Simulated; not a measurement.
# CH3BF2: molecular dynamics

The plan is to follow the molecule's vibrations and see whether its bonds hold. The start is relaxed first. Runs: 100 steps of 0.25 fs at constant energy, with velocities drawn for 1000 K; 100 steps of 0.25 fs at constant energy (fourth-order Milne integrator), with velocities drawn for 50 K; 100 steps of 0.5 fs at constant energy, with velocities drawn for 700 K. SMILES of the start: CB(F)F.

Method: RHF/def2-SVP.

### Step 1. The starting structure

Bond lengths: B1–C2 1.600 Å, C2–H3 1.110 Å, C2–H4 1.110 Å, C2–H5 1.110 Å, B1–F6 1.320 Å, B1–F7 1.320 Å. Angles: B1–C2–H3 109.5°, B1–C2–H4 109.5°, B1–C2–H5 109.5°, H3–C2–H4 109.4°, H3–C2–H5 109.4°, H4–C2–H5 109.4°, C2–B1–F6 120.0°, C2–B1–F7 120.0°, F6–B1–F7 120.0°.

As a file:

```xyz
7

B     0.0000    0.0000    0.0000
C     0.0000    0.0000    1.6000
H    -0.9996   -0.3092    1.9705
H     0.7676   -0.7111    1.9705
H     0.2320    1.0203    1.9705
F     1.1431    0.0000   -0.6600
F    -1.1431    0.0000   -0.6600
```

### Step 2. Preparing the start

File input.yaml:

```yaml
crystal:
  periodic: [false, false, false]
  atoms:
    - { symbol: B, position_ang: [0.0, 0.0, 0.0] }
    - { symbol: C, position_ang: [0.0, 0.0, 1.6] }
    - { symbol: H, position_ang: [-0.9996, -0.3092, 1.9705] }
    - { symbol: H, position_ang: [0.7676, -0.7111, 1.9705] }
    - { symbol: H, position_ang: [0.232, 1.0203, 1.9705] }
    - { symbol: F, position_ang: [1.1431, 0.0, -0.66] }
    - { symbol: F, position_ang: [-1.1431, 0.0, -0.66] }
basis:
  gaussian: { orbitals: def2-SVP }
hamiltonian:
  xc: hf
relax:
  f_tol: 0.02
  max_steps: 40
output:
  orbitals: {}
```

The run is started by

```console
$ dft run input.yaml --threads 1 --pin off --max-ram 2048MiB --backend cpu --events-out ev --progress --plain --runs-dir out
```

Output (excerpt; [...] marks lines left out):

```text
Warning: RAYON_NUM_THREADS=1 ignored (pool sized by the plan → 1); use --threads N
[...]
Functional definition: HF
[...]
771 factors; integrals over basis functions are off by at most 4.1e-4 eV
[...]
mean field -7159.58925943 eV, -263.1100523402 hartree, gradient 9.8e-6 eV, S^2 0.000000; 0 other end points of the search recorded, 0 dependent functions left out
[...]
reference -7159.58925943 eV, -263.1100523402 hartree; 16, 16 occupied and 55, 55 virtual orbitals, 771 factors
relax step   1: F+E_penalty+E_count = -7159.58925943 eV  Δ(F+E_penalty+E_count) = +0.000e0 eV  max|allowed force component| = 9.952e-1 eV/Å  Δτ_max = 0.0000 Å  (26 SCF iters, accepted)
[...]
relax step   6: F+E_penalty+E_count = -7159.65761483 eV  Δ(F+E_penalty+E_count) = -7.610e-3 eV  max|allowed force component| = 5.458e-2 eV/Å  Δτ_max = 0.0138 Å  (23 SCF iters, accepted)
[...]
relax step   7: F+E_penalty+E_count = -7159.65859445 eV  Δ(F+E_penalty+E_count) = -9.796e-4 eV  max|allowed force component| = 7.120e-3 eV/Å  Δτ_max = 0.0116 Å  (23 SCF iters, accepted)
771 factors; integrals over basis functions are off by at most 4.1e-4 eV
mean field -7159.65859445 eV, -263.1126003553 hartree, gradient 4.8e-5 eV, S^2 0.000000; 1 other end points of the search recorded, 0 dependent functions left out
[...]
reference -7159.65859445 eV, -263.1126003553 hartree; 16, 16 occupied and 55, 55 virtual orbitals, 771 factors
Total energy: -7159.65859445 eV, -263.1126003553 hartree
Atom 0 at    -0.005276    -0.007160     0.022704 Å, force     0.000234    -0.000536     0.005341 eV/Å
Atom 1 at    -0.009337    -0.019611     1.588656 Å, force     0.006153     0.000865     0.004895 eV/Å
Atom 2 at    -0.975177    -0.312917     1.998375 Å, force    -0.000933     0.000729    -0.001650 eV/Å
Atom 3 at     0.769409    -0.675191     1.981660 Å, force    -0.003071     0.003096    -0.006364 eV/Å
Atom 4 at     0.215296     0.990908     1.945499 Å, force    -0.002728    -0.002841    -0.000369 eV/Å
Atom 5 at     1.114541    -0.009998    -0.661404 Å, force     0.007120    -0.001472    -0.000974 eV/Å
Atom 6 at    -1.109457     0.033969    -0.683990 Å, force    -0.006775     0.000158    -0.000878 eV/Å
Dipole moment:     0.002627     0.001285     0.359688 e Å
```

It took 5.8 s on 1 thread of Intel Xeon 6975P-C (Granite Rapids), shared host; peak memory 0.14 GiB.

Step by step:

| step | energy from step 1 (eV) | largest force component (eV/Å) |
| --- | --- | --- |
| 1 | 0.0000 | 0.9952 |
| 2 | -0.0588 | 0.4940 |
| 3x | -0.0385 | 1.0156 |
| 4 | -0.0607 | 0.3827 |
| 5x | -0.0601 | 0.9796 |
| 6 | -0.0684 | 0.0546 |
| 7 | -0.0693 | 0.0071 |

Step 1 is the start. 2 steps were tried and not accepted (3, 5; marked x where the table lists them).

After: Bond lengths: B1–C2 1.566 Å, C2–H3 1.089 Å, C2–H4 1.091 Å, C2–H5 1.095 Å, B1–F6 1.312 Å, B1–F7 1.312 Å. Angles: B1–C2–H3 112.4°, B1–C2–H4 111.3°, B1–C2–H5 108.5°, H3–C2–H4 109.6°, H3–C2–H5 107.9°, H4–C2–H5 106.9°, C2–B1–F6 121.6°, C2–B1–F7 122.5°, F6–B1–F7 115.9°.

### Step 3. Run 1

100 steps of 0.25 fs at constant energy, with velocities drawn for 1000 K, from the relaxed start.

File input.yaml:

```yaml
crystal:
  periodic: [false, false, false]
  atoms:
    - { symbol: B, position_ang: [-0.005276, -0.00716, 0.022704] }
    - { symbol: C, position_ang: [-0.009337, -0.019611, 1.588656] }
    - { symbol: H, position_ang: [-0.975177, -0.312917, 1.998375] }
    - { symbol: H, position_ang: [0.769409, -0.675191, 1.98166] }
    - { symbol: H, position_ang: [0.215296, 0.990908, 1.945499] }
    - { symbol: F, position_ang: [1.114541, -0.009998, -0.661404] }
    - { symbol: F, position_ang: [-1.109457, 0.033969, -0.68399] }
basis:
  gaussian: { orbitals: def2-SVP }
hamiltonian:
  xc: hf
md:
  timestep: 0.25
  n_steps: 100
  ensemble: nve
  temperature: 1000.0
  initial_velocities: maxwell_boltzmann
  seed: 377288
```

The run is started by

```console
$ dft run input.yaml --threads 1 --pin off --max-ram 2048MiB --backend cpu --events-out ev --progress --plain --runs-dir out
```

Output (excerpt; [...] marks lines left out):

```text
Warning: RAYON_NUM_THREADS=1 ignored (pool sized by the plan → 1); use --threads N
[...]
Functional definition: HF
[...]
773 factors; integrals over basis functions are off by at most 4.1e-4 eV
[...]
mean field -7159.65861250 eV, -263.1126010183 hartree, gradient 9.0e-6 eV, S^2 0.000000; 0 other end points of the search recorded, 0 dependent functions left out
[...]
reference -7159.65861250 eV, -263.1126010183 hartree; 16, 16 occupied and 55, 55 virtual orbitals, 773 factors
md step     0: t =     0.00 fs  T =  1000.0 K  F+E_penalty+E_count = -7159.65861250 eV  E_kin = 0.646300 eV  conserved = -7159.01231250 eV  (26 SCF iters)
[...]
md step    12: t =     3.00 fs  T =   646.6 K  F+E_penalty+E_count = -7159.42954657 eV  E_kin = 0.417872 eV  conserved = -7159.01167492 eV  (23 SCF iters)
[...]
md step    24: t =     6.00 fs  T =   361.1 K  F+E_penalty+E_count = -7159.24520020 eV  E_kin = 0.233411 eV  conserved = -7159.01178970 eV  (23 SCF iters)
[...]
md step    36: t =     9.00 fs  T =   291.2 K  F+E_penalty+E_count = -7159.20000795 eV  E_kin = 0.188202 eV  conserved = -7159.01180590 eV  (24 SCF iters)
[...]
md step    48: t =    12.00 fs  T =   358.1 K  F+E_penalty+E_count = -7159.24296556 eV  E_kin = 0.231418 eV  conserved = -7159.01154724 eV  (23 SCF iters)
md step    49: t =    12.25 fs  T =   363.7 K  F+E_penalty+E_count = -7159.24655260 eV  E_kin = 0.235030 eV  conserved = -7159.01152222 eV  (23 SCF iters)
```

### Step 4. The output, continued: dynamics from the start

The log, continued (excerpt; [...] marks lines left out):

```text
md step    50: t =    12.50 fs  T =   377.1 K  F+E_penalty+E_count = -7159.25523647 eV  E_kin = 0.243694 eV  conserved = -7159.01154209 eV  (24 SCF iters)
[...]
md step    62: t =    15.50 fs  T =   597.8 K  F+E_penalty+E_count = -7159.39832654 eV  E_kin = 0.386351 eV  conserved = -7159.01197546 eV  (23 SCF iters)
[...]
md step    74: t =    18.50 fs  T =   541.4 K  F+E_penalty+E_count = -7159.36161426 eV  E_kin = 0.349934 eV  conserved = -7159.01167994 eV  (23 SCF iters)
[...]
md step    86: t =    21.50 fs  T =   534.1 K  F+E_penalty+E_count = -7159.35712302 eV  E_kin = 0.345183 eV  conserved = -7159.01193990 eV  (23 SCF iters)
[...]
md step    98: t =    24.50 fs  T =   390.7 K  F+E_penalty+E_count = -7159.26442536 eV  E_kin = 0.252483 eV  conserved = -7159.01194283 eV  (24 SCF iters)
[...]
md step    99: t =    24.75 fs  T =   394.9 K  F+E_penalty+E_count = -7159.26718971 eV  E_kin = 0.255215 eV  conserved = -7159.01197518 eV  (23 SCF iters)
[...]
md step   100: t =    25.00 fs  T =   395.5 K  F+E_penalty+E_count = -7159.26760947 eV  E_kin = 0.255622 eV  conserved = -7159.01198793 eV  (28 SCF iters)
Total energy: -7159.26760947 eV, -263.0982319222 hartree
Atom 0 at    -0.029712     0.125048     0.035926 Å, force     0.169587    -3.189304    -0.535042 eV/Å
Atom 1 at    -0.009621    -0.048328     1.582575 Å, force     1.044949     0.720106     0.977890 eV/Å
Atom 2 at    -0.897736    -0.166470     2.212279 Å, force    -0.187689    -0.029775    -0.802766 eV/Å
Atom 3 at     0.730181    -0.834220     1.893835 Å, force    -0.551542     0.874252    -0.502275 eV/Å
Atom 4 at     0.408268     0.933977     1.852950 Å, force     0.305193    -0.190799     0.651843 eV/Å
Atom 5 at     1.098491    -0.026126    -0.644516 Å, force    -0.070387     0.939714     0.418057 eV/Å
Atom 6 at    -1.091589    -0.003286    -0.706335 Å, force    -0.710110     0.875807    -0.207708 eV/Å
Dipole moment:    -0.010380     0.147820     0.386433 e Å
```

It took 54 s on 1 thread of Intel Xeon 6975P-C (Granite Rapids), shared host; peak memory 0.13 GiB.

### Step 5. Frames and traces

One step in 4; energies are changes from step 0:

| time (fs) | T (K) | potential energy change (meV/atom) | total energy change (meV/atom) |
| --- | --- | --- | --- |
| 0.0 | 1000 | 0.0 | 0.00 |
| 1.0 | 914 | 8.0 | 0.04 |
| 2.0 | 748 | 23.4 | 0.10 |
| 3.0 | 647 | 32.7 | 0.09 |
| 4.0 | 597 | 37.2 | 0.05 |
| 5.0 | 506 | 45.6 | 0.05 |
| 6.0 | 361 | 59.1 | 0.07 |
| 7.0 | 231 | 71.1 | 0.11 |
| 8.0 | 203 | 73.7 | 0.12 |
| 9.0 | 291 | 65.5 | 0.07 |
| 10.0 | 387 | 56.6 | 0.03 |
| 11.0 | 388 | 56.5 | 0.05 |
| 12.0 | 358 | 59.4 | 0.11 |
| 13.0 | 425 | 53.2 | 0.09 |
| 14.0 | 546 | 42.0 | 0.04 |
| 15.0 | 603 | 36.7 | 0.04 |
| 16.0 | 577 | 39.1 | 0.06 |
| 17.0 | 527 | 43.8 | 0.09 |
| 18.0 | 519 | 44.5 | 0.10 |
| 19.0 | 577 | 39.1 | 0.07 |
| 20.0 | 639 | 33.4 | 0.03 |
| 21.0 | 598 | 37.1 | 0.03 |
| 22.0 | 461 | 49.9 | 0.09 |
| 23.0 | 367 | 58.6 | 0.11 |
| 24.0 | 375 | 57.7 | 0.07 |
| 25.0 | 396 | 55.9 | 0.05 |

time (fs), T (K) and a bar:
```
      0.0       1000 ##############################
      1.0        914 ###########################
      2.2        714 ###################
      3.2        633 ################
      4.2        581 ##############
      5.5        438 #########
      6.5        288 ###
      7.5        201 
      8.8        263 ##
      9.8        370 ######
     10.8        396 #######
     12.0        358 ######
     13.0        425 ########
     14.2        569 ##############
     15.2        603 ###############
     16.2        564 ##############
     17.5        514 ############
     18.5        541 #############
     19.5        615 ################
     20.8        621 ################
     21.8        497 ###########
     22.8        380 #######
     24.0        375 #######
     25.0        396 #######
```

### Step 6. Frames from the trajectory

Positions (Å) and forces (eV/Å):

```xyz
7
time_fs=3.0 T=647 dE=0.2291
B    -0.012   -0.014    0.041    0.209    1.052   -1.602
C     0.013    0.013    1.591   -0.943   -3.863    0.685
H    -0.976   -0.347    1.968    0.608    0.262   -0.333
H     0.748   -0.792    1.936   -0.724    1.337   -0.379
H     0.180    0.903    2.119    0.714    1.649    0.363
F     1.119   -0.011   -0.661   -0.705   -0.199    0.436
F    -1.121    0.031   -0.701    0.841   -0.238    0.830
7
time_fs=6.2 T=323 dE=0.4378
B    -0.017   -0.011    0.048    0.359    1.713   -2.063
C     0.029    0.023    1.601   -1.060   -0.109    1.514
H    -0.935   -0.363    1.912   -0.571    0.077    0.217
H     0.674   -0.809    1.861    0.775    0.123    0.366
H     0.199    0.916    2.308    0.208   -1.185   -1.894
F     1.120   -0.013   -0.659   -0.987   -0.291    0.552
F    -1.129    0.026   -0.716    1.276   -0.328    1.308
7
time_fs=9.5 T=347 dE=0.4221
B    -0.018    0.006    0.036    0.305    1.633   -0.951
C     0.037    0.029    1.621   -1.566   -0.818   -0.562
H    -0.940   -0.369    1.874   -0.523    0.143    0.523
H     0.668   -0.811    1.817    1.037   -0.451    0.554
H     0.244    0.846    2.334    0.212   -0.032   -1.092
F     1.116   -0.016   -0.654   -0.698   -0.227    0.247
F    -1.131    0.020   -0.724    1.231   -0.248    1.280
7
time_fs=12.5 T=377 dE=0.4034
B    -0.018    0.036    0.017    0.046    0.862    0.559
C     0.032    0.026    1.635   -1.413   -4.400   -2.656
H    -0.984   -0.360    1.884    0.671    0.439    0.464
H     0.742   -0.839    1.821   -0.717    0.952    0.033
H     0.309    0.790    2.272    0.603    2.222    0.897
F     1.110   -0.021   -0.649   -0.059   -0.036   -0.238
F    -1.127    0.013   -0.725    0.868   -0.040    0.940
7
time_fs=15.5 T=598 dE=0.2603
B    -0.017    0.072    0.002   -0.317   -0.306    1.602
C     0.018   -0.002    1.634    0.667    0.255   -0.887
H    -0.983   -0.319    1.935    0.242    0.125    0.539
H     0.768   -0.801    1.833   -0.687    0.238    0.013
H     0.408    0.872    2.246   -0.838   -0.797   -1.125
F     1.103   -0.025   -0.644    0.588    0.226   -0.608
F    -1.118    0.006   -0.723    0.345    0.258    0.467
7
time_fs=18.8 T=558 dE=0.2861
B    -0.018    0.109    0.000   -0.429   -1.664    1.879
C     0.008   -0.030    1.623    0.327    3.192   -1.028
H    -0.962   -0.261    2.040   -0.173   -0.108    0.235
H     0.746   -0.751    1.850    0.649   -1.343    0.290
H     0.444    0.907    2.130   -0.989   -1.181   -0.845
F     1.098   -0.029   -0.642    0.793    0.532   -0.577
F    -1.108   -0.001   -0.717   -0.178    0.573    0.045
7
time_fs=22.0 T=461 dE=0.3490
B    -0.023    0.129    0.015   -0.185   -2.871    0.912
C    -0.001   -0.039    1.604   -0.447   -1.071   -0.660
H    -0.946   -0.212    2.161    0.506    0.013   -0.780
H     0.759   -0.801    1.887   -0.624    0.300   -0.358
H     0.399    0.859    1.946    0.857    1.989    1.160
F     1.097   -0.029   -0.643    0.411    0.837   -0.110
F    -1.098   -0.004   -0.711   -0.517    0.804   -0.164
7
time_fs=25.0 T=396 dE=0.3910
B    -0.030    0.125    0.036    0.170   -3.189   -0.535
C    -0.010   -0.048    1.583    1.045    0.720    0.978
H    -0.898   -0.167    2.212   -0.188   -0.030   -0.803
H     0.730   -0.834    1.894   -0.551    0.874   -0.502
H     0.408    0.934    1.853    0.305   -0.191    0.652
F     1.099   -0.026   -0.644   -0.070    0.940    0.418
F    -1.092   -0.003   -0.706   -0.710    0.876   -0.208
```

On run 1: The temperature starts at 1000 K and averages 510 K in the second half, where it ranges from 362 to 641 K. About half is expected from a start at a minimum: kinetic energy passes into potential energy until both shares match. The total energy strays from its start by at most 0.12 meV/atom, 0.3 % of the mean kinetic energy, which is good for a step of 0.25 fs. No bond forms or breaks.

### Step 7. Run 2

100 steps of 0.25 fs at constant energy (fourth-order milne integrator), with velocities drawn for 50 K, from the relaxed start.

input.yaml: that of step 3 with these lines changed.

```diff
@@ -17,5 +17,5 @@
   n_steps: 100
-  ensemble: nve
-  temperature: 1000.0
+  ensemble: nve_milne
+  temperature: 50.0
   initial_velocities: maxwell_boltzmann
-  seed: 377288
+  seed: 394947
```

The run is started by

```console
$ dft run input.yaml --threads 1 --pin off --max-ram 2048MiB --backend cpu --events-out ev --progress --plain --runs-dir out
```

Output (excerpt; [...] marks lines left out):

```text
Warning: RAYON_NUM_THREADS=1 ignored (pool sized by the plan → 1); use --threads N
[...]
Functional definition: HF
[...]
773 factors; integrals over basis functions are off by at most 4.1e-4 eV
[...]
mean field -7159.65861250 eV, -263.1126010183 hartree, gradient 9.0e-6 eV, S^2 0.000000; 0 other end points of the search recorded, 0 dependent functions left out
[...]
reference -7159.65861250 eV, -263.1126010183 hartree; 16, 16 occupied and 55, 55 virtual orbitals, 773 factors
md step     0: t =     0.00 fs  T =    50.0 K  F+E_penalty+E_count = -7159.65861250 eV  E_kin = 0.032315 eV  conserved = -7159.62629750 eV  (26 SCF iters)
[...]
md step    12: t =     3.00 fs  T =    30.9 K  F+E_penalty+E_count = -7159.64624212 eV  E_kin = 0.019944 eV  conserved = -7159.62629775 eV  (17 SCF iters)
[...]
md step    24: t =     6.00 fs  T =    23.4 K  F+E_penalty+E_count = -7159.64144496 eV  E_kin = 0.015147 eV  conserved = -7159.62629776 eV  (17 SCF iters)
[...]
md step    36: t =     9.00 fs  T =    22.1 K  F+E_penalty+E_count = -7159.64061042 eV  E_kin = 0.014312 eV  conserved = -7159.62629817 eV  (17 SCF iters)
[...]
md step    48: t =    12.00 fs  T =    27.8 K  F+E_penalty+E_count = -7159.64427867 eV  E_kin = 0.017980 eV  conserved = -7159.62629838 eV  (17 SCF iters)
md step    49: t =    12.25 fs  T =    26.8 K  F+E_penalty+E_count = -7159.64359115 eV  E_kin = 0.017293 eV  conserved = -7159.62629825 eV  (17 SCF iters)
```

### Step 8. The output, continued: dynamics from the start

Output, continued (excerpt; [...] marks lines left out):

```text
md step    50: t =    12.50 fs  T =    25.8 K  F+E_penalty+E_count = -7159.64295697 eV  E_kin = 0.016659 eV  conserved = -7159.62629827 eV  (17 SCF iters)
[...]
md step    62: t =    15.50 fs  T =    30.9 K  F+E_penalty+E_count = -7159.64629718 eV  E_kin = 0.019999 eV  conserved = -7159.62629852 eV  (27 SCF iters)
[...]
md step    74: t =    18.50 fs  T =    30.2 K  F+E_penalty+E_count = -7159.64584336 eV  E_kin = 0.019545 eV  conserved = -7159.62629872 eV  (17 SCF iters)
[...]
md step    86: t =    21.50 fs  T =    41.6 K  F+E_penalty+E_count = -7159.65321325 eV  E_kin = 0.026914 eV  conserved = -7159.62629878 eV  (17 SCF iters)
[...]
md step    98: t =    24.50 fs  T =    24.3 K  F+E_penalty+E_count = -7159.64197477 eV  E_kin = 0.015676 eV  conserved = -7159.62629901 eV  (17 SCF iters)
[...]
md step    99: t =    24.75 fs  T =    24.0 K  F+E_penalty+E_count = -7159.64179354 eV  E_kin = 0.015495 eV  conserved = -7159.62629887 eV  (17 SCF iters)
[...]
md step   100: t =    25.00 fs  T =    23.9 K  F+E_penalty+E_count = -7159.64171805 eV  E_kin = 0.015419 eV  conserved = -7159.62629908 eV  (27 SCF iters)
Total energy: -7159.64171805 eV, -263.1119801587 hartree
Atom 0 at    -0.002962    -0.004540     0.023454 Å, force    -0.257114    -0.182393     0.132287 eV/Å
Atom 1 at    -0.003114    -0.021492     1.586036 Å, force    -0.108407     0.151067     0.211191 eV/Å
Atom 2 at    -1.018356    -0.180313     1.962273 Å, force     0.208183     0.153476     0.115875 eV/Å
Atom 3 at     0.659774    -0.784486     2.012936 Å, force    -0.078719     0.138658    -0.219900 eV/Å
Atom 4 at     0.377510     0.958291     1.925622 Å, force    -0.226533    -0.315872     0.023955 eV/Å
Atom 5 at     1.105861     0.001212    -0.656601 Å, force     0.526076     0.024735    -0.317467 eV/Å
Atom 6 at    -1.106527     0.022951    -0.686253 Å, force    -0.063485     0.030329     0.054059 eV/Å
Dipole moment:     0.014788     0.000419     0.353855 e Å
```

Wall time 59 s (1 thread of Intel Xeon 6975P-C (Granite Rapids), shared host); peak memory 0.13 GiB.

### Step 9. The trajectory

The trajectory, every 6 steps (energies from step 0):

| time (fs) | T (K) | potential energy change (meV/atom) | total energy change (meV/atom) |
| --- | --- | --- | --- |
| 0.0 | 50 | 0.0 | 0.00 |
| 1.5 | 42 | 0.7 | 0.00 |
| 3.0 | 31 | 1.8 | 0.00 |
| 4.5 | 28 | 2.0 | 0.00 |
| 6.0 | 23 | 2.5 | 0.00 |
| 7.5 | 17 | 3.0 | 0.00 |
| 9.0 | 22 | 2.6 | 0.00 |
| 10.5 | 31 | 1.8 | 0.00 |
| 12.0 | 28 | 2.0 | 0.00 |
| 13.5 | 24 | 2.4 | 0.00 |
| 15.0 | 29 | 1.9 | 0.00 |
| 16.5 | 32 | 1.7 | 0.00 |
| 18.0 | 29 | 1.9 | 0.00 |
| 19.5 | 36 | 1.3 | 0.00 |
| 21.0 | 42 | 0.7 | 0.00 |
| 22.5 | 35 | 1.3 | 0.00 |
| 24.0 | 26 | 2.3 | 0.00 |
| 25.0 | 24 | 2.4 | 0.00 |

time (fs), T (K) and a bar:
```
      0.0         50 ##############################
      1.0         46 ##########################
      2.2         36 #################
      3.2         30 ############
      4.2         28 ##########
      5.5         26 ########
      6.5         21 ###
      7.5         17 
      8.8         20 ###
      9.8         27 #########
     10.8         31 #############
     12.0         28 ##########
     13.0         24 #######
     14.2         26 ########
     15.2         30 ############
     16.2         32 #############
     17.5         30 ############
     18.5         30 ############
     19.5         36 #################
     20.8         42 #######################
     21.8         41 #####################
     22.8         33 ###############
     24.0         26 ########
     25.0         24 ######
```

(Part 1 of 2 ends here.)
